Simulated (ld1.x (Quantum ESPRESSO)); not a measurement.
# Pseudopotential generation for Ta: TM, PBE, part 2 of 2

Aim: build the potential from the settings below, then test how well it stands in for the atom: other configurations, scattering, ghost states and the plane-wave cutoff that it needs.

ld1.x (Quantum ESPRESSO) 7.5; PBE, scalar-relativistic. The steps go on from the part before.

## (3) Configuration tests

Contents of Ta.test.in:

```
 &input
   title='Ta', zed=73., rel=1, dft='PBE', iswitch=2,
   config='[Xe] 4f14 5d3 6s1.5 6p0'
 /
 &test
   file_pseudo='Ta.UPF', nconf=8,
   configts(1)='5d3 6s1.5 6p0',
   configts(2)='5d3 6s2 6p0',
   configts(3)='5d3 6s1 6p0',
   configts(4)='5d3 6s0 6p0',
   configts(5)='5d3 6s0 6p1',
   configts(6)='5d3 6s0 6p2',
   configts(7)='5d3 6s1 6p1',
   configts(8)='5d3.5 6s1.5 6p0'
 /
```

On the command line:

```sh
$ ld1.x < Ta.test.in > Ta.test.out
```

Ta.test.out, the pseudopotential blocks, each with the warnings that came before it:

```text
     ---------------------- Testing the pseudopotential ----------------------

     Ta
     scalar relativistic calculation

     atomic number is 73.00   valence charge is  5.00
     dft =PBE   lsd =0 sic =0 latt =0  beta=0.20 tr2=1.0E-14
     mesh =1273 r(mesh) = 100.43799 xmin = -7.00 dx = 0.01250

     n l     nl             e AE (Ry)        e PS (Ry)    De AE-PS (Ry)
     3 2     5D   1( 3.00)       -0.50765       -0.50765       -0.00000
     1 0     6S   1( 1.50)       -0.62035       -0.62035        0.00000
     2 1     6P   1( 0.00)       -0.28613       -0.28612       -0.00000

     eps = 1.6E-16  iter =  4

     Etot =  -31208.873240 Ry,  -15604.436620 Ha, -424618.352018 eV
     Etotps =   -15.806413 Ry,      -7.903206 Ha,    -215.057203 eV

     Ekin =       8.858980 Ry,       4.429490 Ha,     120.532564 eV
     Encl =     -22.435854 Ry,     -11.217927 Ha,    -305.255338 eV
     Ehrt =       7.322405 Ry,       3.661203 Ha,      99.626399 eV
     Ecxc =      -9.774809 Ry,      -4.887404 Ha,    -132.993049 eV
     (Ecc =      -6.381396 Ry,      -3.190698 Ha,     -86.823320 eV)
     Epseu=       0.222864 Ry,       0.111432 Ha,       3.032221 eV

     ---------------------- End of pseudopotential test ----------------------

     ---------------------- Testing the pseudopotential ----------------------

     Ta
     scalar relativistic calculation

     atomic number is 73.00   valence charge is  5.00
     dft =PBE   lsd =0 sic =0 latt =0  beta=0.20 tr2=1.0E-14
     mesh =1273 r(mesh) = 100.43799 xmin = -7.00 dx = 0.01250

     n l     nl             e AE (Ry)        e PS (Ry)    De AE-PS (Ry)
     3 2     5D   1( 3.00)       -0.26390       -0.26451        0.00061
     1 0     6S   1( 2.00)       -0.40000       -0.39961       -0.00039
     2 1     6P   1( 0.00)       -0.10225       -0.10112       -0.00113

     eps = 3.0E-15  iter =  7

     Etot =  -31209.127623 Ry,  -15604.563811 Ha, -424621.813070 eV
     Etotps =   -16.060780 Ry,      -8.030390 Ha,    -218.518043 eV
     dEtot_ae =      -0.254383 Ry
     dEtot_ps =      -0.254367 Ry,   Delta E=      -0.000016 Ry

     Ekin =       8.635879 Ry,       4.317939 Ha,     117.497114 eV
     Encl =     -23.639480 Ry,     -11.819740 Ha,    -321.631509 eV
     Ehrt =       8.497818 Ry,       4.248909 Ha,     115.618698 eV
     Ecxc =      -9.938268 Ry,      -4.969134 Ha,    -135.217028 eV
     (Ecc =      -6.381396 Ry,      -3.190698 Ha,     -86.823320 eV)
     Epseu=       0.383272 Ry,       0.191636 Ha,       5.214682 eV

     ---------------------- End of pseudopotential test ----------------------

     ---------------------- Testing the pseudopotential ----------------------

     Ta
     scalar relativistic calculation

     atomic number is 73.00   valence charge is  5.00
     dft =PBE   lsd =0 sic =0 latt =0  beta=0.20 tr2=1.0E-14
     mesh =1273 r(mesh) = 100.43799 xmin = -7.00 dx = 0.01250

     n l     nl             e AE (Ry)        e PS (Ry)    De AE-PS (Ry)
     3 2     5D   1( 3.00)       -0.77071       -0.77029       -0.00042
     1 0     6S   1( 1.00)       -0.85403       -0.85458        0.00056
     2 1     6P   1( 0.00)       -0.48603       -0.48574       -0.00029

     eps = 2.2E-16  iter =  7

     Etot =  -31208.505287 Ry,  -15604.252643 Ha, -424613.345757 eV
     Etotps =   -15.438191 Ry,      -7.719095 Ha,    -210.047288 eV
     dEtot_ae =       0.367953 Ry
     dEtot_ps =       0.368222 Ry,   Delta E=      -0.000269 Ry

     Ekin =       9.065569 Ry,       4.532785 Ha,     123.343352 eV
     Encl =     -21.110537 Ry,     -10.555268 Ha,    -287.223485 eV
     Ehrt =       6.181152 Ry,       3.090576 Ha,      84.098861 eV
     Ecxc =      -9.598388 Ry,      -4.799194 Ha,    -130.592725 eV
     (Ecc =      -6.381396 Ry,      -3.190698 Ha,     -86.823320 eV)
     Epseu=       0.024013 Ry,       0.012006 Ha,       0.326709 eV

     ---------------------- End of pseudopotential test ----------------------

     Warning: n=2, l=1 expected 0 nodes, found 1
     ---------------------- Testing the pseudopotential ----------------------

     Ta
     scalar relativistic calculation

     atomic number is 73.00   valence charge is  5.00
     dft =PBE   lsd =0 sic =0 latt =0  beta=0.20 tr2=1.0E-14
     mesh =1273 r(mesh) = 100.43799 xmin = -7.00 dx = 0.01250

     n l     nl             e AE (Ry)        e PS (Ry)    De AE-PS (Ry)
     3 2     5D   1( 3.00)       -1.34589       -1.34633        0.00044
     1 0     6S   1( 0.00)       -1.35483       -1.35770        0.00287
     2 1     6P   1( 0.00)       -0.92183       -0.92183        0.00000

     eps = 2.6E-18  iter =  7

     Etot =  -31207.404855 Ry,  -15603.702428 Ha, -424598.373628 eV
     Etotps =   -14.335863 Ry,      -7.167932 Ha,    -195.049359 eV
     dEtot_ae =       1.468385 Ry
     dEtot_ps =       1.470549 Ry,   Delta E=      -0.002165 Ry

     Ekin =       9.427259 Ry,       4.713630 Ha,     128.264398 eV
     Encl =     -18.130460 Ry,      -9.065230 Ha,    -246.677480 eV
     Ehrt =       4.095872 Ry,       2.047936 Ha,      55.727171 eV
     Ecxc =      -9.220239 Ry,      -4.610120 Ha,    -125.447747 eV
     (Ecc =      -6.381396 Ry,      -3.190698 Ha,     -86.823320 eV)
     Epseu=      -0.508295 Ry,      -0.254147 Ha,      -6.915701 eV

     ---------------------- End of pseudopotential test ----------------------

     BEWARE! Errors in PS-KS equations
     Warning: n=1, l=0 expected 0 nodes, found 1
     Warning: n=3, l=2 expected 0 nodes, found 1
     ---------------------- Testing the pseudopotential ----------------------

     Ta
     scalar relativistic calculation

     atomic number is 73.00   valence charge is  5.00
     dft =PBE   lsd =0 sic =0 latt =0  beta=0.20 tr2=1.0E-14
     mesh =1273 r(mesh) = 100.43799 xmin = -7.00 dx = 0.01250

     n l     nl             e AE (Ry)        e PS (Ry)    De AE-PS (Ry)
     3 2     5D   1( 3.00)       -0.85894       -1.34633        0.48740  !
     1 0     6S   1( 0.00)       -0.91743       -1.19266        0.27523  !
     2 1     6P   1( 1.00)       -0.53871       -0.58394        0.04523  !

     eps = 6.6E-15  iter = 76

     Etot =  -31208.131980 Ry,  -15604.065990 Ha, -424608.266663 eV
     Etotps =   -14.919803 Ry,      -7.459901 Ha,    -202.994256 eV
     dEtot_ae =       0.741260 Ry
     dEtot_ps =       0.886610 Ry,   Delta E=      -0.145350 Ry

     Ekin =       8.843320 Ry,       4.421660 Ha,     120.319500 eV
     Encl =     -18.130460 Ry,      -9.065230 Ha,    -246.677479 eV
     Ehrt =       4.095871 Ry,       2.047936 Ha,      55.727171 eV
     Ecxc =      -9.220239 Ry,      -4.610120 Ha,    -125.447747 eV
     (Ecc =      -6.381396 Ry,      -3.190698 Ha,     -86.823320 eV)
     Epseu=      -0.508295 Ry,      -0.254147 Ha,      -6.915701 eV

     ---------------------- End of pseudopotential test ----------------------

     ---------------------- Testing the pseudopotential ----------------------

     Ta
     scalar relativistic calculation

     atomic number is 73.00   valence charge is  5.00
     dft =PBE   lsd =0 sic =0 latt =0  beta=0.20 tr2=1.0E-14
     mesh =1273 r(mesh) = 100.43799 xmin = -7.00 dx = 0.01250

     n l     nl             e AE (Ry)        e PS (Ry)    De AE-PS (Ry)
     3 2     5D   1( 3.00)       -0.44460       -0.45314        0.00854  !
     1 0     6S   1( 0.00)       -0.53050       -0.53402        0.00352
     2 1     6P   1( 2.00)       -0.19814       -0.19902        0.00087

     eps = 7.7E-15  iter =  9

     Etot =  -31208.495905 Ry,  -15604.247952 Ha, -424613.218109 eV
     Etotps =   -15.427604 Ry,      -7.713802 Ha,    -209.903247 eV
     dEtot_ae =       0.377335 Ry
     dEtot_ps =       0.378809 Ry,   Delta E=      -0.001473 Ry

     Ekin =       9.395281 Ry,       4.697640 Ha,     127.829306 eV
     Encl =     -22.551514 Ry,     -11.275757 Ha,    -306.828984 eV
     Ehrt =       7.638908 Ry,       3.819454 Ha,     103.932632 eV
     Ecxc =      -9.719848 Ry,      -4.859924 Ha,    -132.245267 eV
     (Ecc =      -6.381396 Ry,      -3.190698 Ha,     -86.823320 eV)
     Epseu=      -0.190430 Ry,      -0.095215 Ha,      -2.590934 eV

     ---------------------- End of pseudopotential test ----------------------

     ---------------------- Testing the pseudopotential ----------------------

     Ta
     scalar relativistic calculation

     atomic number is 73.00   valence charge is  5.00
     dft =PBE   lsd =0 sic =0 latt =0  beta=0.20 tr2=1.0E-14
     mesh =1273 r(mesh) = 100.43799 xmin = -7.00 dx = 0.01250

     n l     nl             e AE (Ry)        e PS (Ry)    De AE-PS (Ry)
     3 2     5D   1( 3.00)       -0.35949       -0.36019        0.00071
     1 0     6S   1( 1.00)       -0.47090       -0.47075       -0.00015
     2 1     6P   1( 1.00)       -0.15433       -0.15402       -0.00031

     eps = 5.6E-15  iter =  7

     Etot =  -31208.820510 Ry,  -15604.410255 Ha, -424617.634589 eV
     Etotps =   -15.753548 Ry,      -7.876774 Ha,    -214.337940 eV
     dEtot_ae =       0.052730 Ry
     dEtot_ps =       0.052865 Ry,   Delta E=      -0.000135 Ry

     Ekin =       9.002168 Ry,       4.501084 Ha,     122.480739 eV
     Encl =     -23.126833 Ry,     -11.563417 Ha,    -314.656595 eV
     Ehrt =       8.040708 Ry,       4.020354 Ha,     109.399409 eV
     Ecxc =      -9.826876 Ry,      -4.913438 Ha,    -133.701454 eV
     (Ecc =      -6.381396 Ry,      -3.190698 Ha,     -86.823320 eV)
     Epseu=       0.157284 Ry,       0.078642 Ha,       2.139961 eV

     ---------------------- End of pseudopotential test ----------------------

     ---------------------- Testing the pseudopotential ----------------------

     Ta
     scalar relativistic calculation

     atomic number is 73.00   valence charge is  5.00
     dft =PBE   lsd =0 sic =0 latt =0  beta=0.20 tr2=1.0E-14
     mesh =1273 r(mesh) = 100.43799 xmin = -7.00 dx = 0.01250

     n l     nl             e AE (Ry)        e PS (Ry)    De AE-PS (Ry)
     3 2     5D   1( 3.50)       -0.22638       -0.22497       -0.00141
     1 0     6S   1( 1.50)       -0.38103       -0.38187        0.00084
     2 1     6P   1( 0.00)       -0.09494       -0.09494        0.00000

     eps = 6.3E-15  iter =  8

     Etot =  -31209.054965 Ry,  -15604.527483 Ha, -424620.824513 eV
     Etotps =   -15.987618 Ry,      -7.993809 Ha,    -217.522631 eV
     dEtot_ae =      -0.181725 Ry
     dEtot_ps =      -0.181206 Ry,   Delta E=      -0.000519 Ry

     Ekin =       9.436225 Ry,       4.718113 Ha,     128.386388 eV
     Encl =     -24.149957 Ry,     -12.074978 Ha,    -328.576902 eV
     Ehrt =       8.650199 Ry,       4.325100 Ha,     117.691960 eV
     Ecxc =     -10.035940 Ry,      -5.017970 Ha,    -136.545920 eV
     (Ecc =      -6.381396 Ry,      -3.190698 Ha,     -86.823320 eV)
     Epseu=       0.111853 Ry,       0.055927 Ha,       1.521842 eV

     ---------------------- End of pseudopotential test ----------------------
```

1 test gave no usable energy difference (5d3 6s0 6p1).

Energies count from the reference configuration 5d3 6s1.5 6p0; the error is all-electron less pseudo. A star marks tests that logged a warning.

| valence configuration | charge | ΔE all-electron (eV) | error AE − PS (meV) |
| --- | --- | --- | --- |
| 5d3 6s2 6p0 | 0 | -3.461 | -0.2 |
| 5d3 6s1 6p0 | +1 | 5.006 | -3.7 |
| 5d3 6s0 6p0 * | +2 | 19.978 | -29 |
| 5d3 6s0 6p2 | 0 | 5.134 | -20 |
| 5d3 6s1 6p1 | 0 | 0.717 | -1.8 |
| 5d3.5 6s1.5 6p0 | 0 | -2.472 | -7.1 |

## (4) Scattering by logarithmic derivatives

Taken from the files of the generation run. The phase is arctan(r·u′/u) with u = r·R, unwrapped, with energies in Ry. A pole is an energy at which the radial function vanishes at the test radius. The pseudo phase is shifted by a multiple of π to meet the all-electron one at the reference energy. Levels narrower than the energy grid can be missing from the poles. The last column is the largest difference on the grid between −1 and +1 Ry.

```tsv
channel	radius (bohr)	reference (Ry)	poles AE	poles PS	window around the reference with phases within 0.05 rad (Ry)	largest difference near zero (rad)
s	2.94	-0.62	1.14	1.04	below 2.1	0.010
p	2.94	-0.29	2.51	-0.41, 2.75	-0.4 to 0.0	3.110
d	2.94	-0.51	-0.07, 4.94	-0.07, 4.89	the whole range	0.001
```

Phases (rad) along the scan:

```
E (Ry)    p AE    p PS    s AE    s PS
 -3.00   1.451   4.487   1.322   1.326
 -2.52   1.358   4.461   1.282   1.283
 -2.04   1.313   4.426   1.218   1.217
 -1.56   1.259   4.373   1.093   1.092
 -1.08   1.172   4.284   0.760   0.758
 -0.60   0.999   4.106  -0.374  -0.374
 -0.12   0.517   0.535  -1.189  -1.192
  0.36  -0.610  -0.481  -1.423  -1.429
  0.84  -1.189  -1.110  -1.528  -1.538
  1.32  -1.388  -1.340  -1.593  -1.610
  1.80  -1.486  -1.451  -1.645  -1.676
  2.28  -1.547  -1.520  -1.696  -1.760
  2.76  -1.593  -1.572  -1.757  -1.929
  3.24  -1.634  -1.618  -1.847  -2.693
  3.72  -1.676  -1.668  -2.024  -4.242
  4.20  -1.726  -1.734  -2.543  -4.531
  4.68  -1.798  -1.857  -3.768  -4.631
```

## (5) Cutoff and ghost test in a Bessel basis

A separate test, outside the generator: the pseudo-atom's Hamiltonian at the reference potential is diagonalised in spherical Bessel functions j_l(qr) that vanish at 20 bohr, with q² up to the cutoff.

All-electron valence levels (Ry): 6s -0.6203, 6p -0.2861, 5d -0.5077. The lowest levels of each channel (Ry) by cutoff; the last column sums, over occupied levels, occupation times the distance from the level at 400 Ry. A positive value at high cutoff is not a bound level.

```
cutoff (Ry)     s #1     s #2     p #1     p #2     d #1    f #1  Σ f·Δε (mRy)
          8  -1.9391  -0.6115  -0.2858  -0.0424  -0.3001  0.0274         636.0
         10  -2.5429  -0.6159  -0.2858  -0.0424  -0.3587  0.0274         453.7
         12  -2.9533  -0.6184  -0.2858  -0.0430  -0.4103  0.0274         294.8
         15  -3.1971  -0.6196  -0.2859  -0.2581  -0.4502  0.0274         173.4
         18  -3.3586  -0.6198  -0.3492  -0.2858  -0.4865  0.0274          64.2
         25  -3.4093  -0.6200  -0.4067  -0.2860  -0.5041  0.0274          11.1
         30  -3.4158  -0.6202  -0.4129  -0.2861  -0.5071  0.0274           1.9
         35  -3.4180  -0.6203  -0.4165  -0.2861  -0.5076  0.0274           0.3
         40  -3.4192  -0.6203  -0.4178  -0.2861  -0.5076  0.0274           0.2
         45  -3.4197  -0.6203  -0.4185  -0.2861  -0.5076  0.0274           0.2
        400  -3.4200  -0.6204  -0.4186  -0.2861  -0.5077  0.0274           0.0
```

The sum stays within 10 mRy from 30 Ry and within 1 mRy from 35 Ry. The sum leaves out empty levels, which can need more. Ghost test: ghost states, bound below the all-electron valence or empty levels of the same l: s at -46.5 eV, p at -5.7 eV.

## (6) What came out

The summary covers parts 1 to 2.

| quantity | value |
| --- | --- |
| cutoffs for 10 and 1 mRy, occupied levels | 30 Ry and 35 Ry |
| bound ghosts | s at -46.53 eV, p at -5.70 eV |
| largest test error (AE − PS) | -29 meV, for 5d3 6s0 6p0 (one of 2 tests with a warning) (1 test unsolved) |
| largest phase difference near zero energy, channels read | 3.110 rad |

A bound ghost (s, p) makes it unfit for use: electrons can fall into a state that the atom doesn't have. The worst unpolarised test, 5d3 6s0 6p0, is off by 29 meV on 20.0 eV; by total energies transferability rates as fair where solved. Of the tests 1 gave no usable energy difference, which is a warning in itself. By its cutoff, 30 Ry for the looser tolerance, it is soft on the atom at that tolerance. The slowest occupied level is 5d: taken alone it needs 30 Ry to come within 1 mRy, against 15 Ry for 6s. Of the channels read, p scatters worst near zero energy, by up to 3.11 rad. A step near π is an extra or missing state, not a misfit of shape. The pseudo curves have a pole with no partner nearby in the atom's: p at -0.41 Ry. These are tests on the free atom; a crystal test is still owed.

The calculation behind this took 1.7 s on one thread of Arm Neoverse V2. The machine was shared with other jobs, which can slow a run.
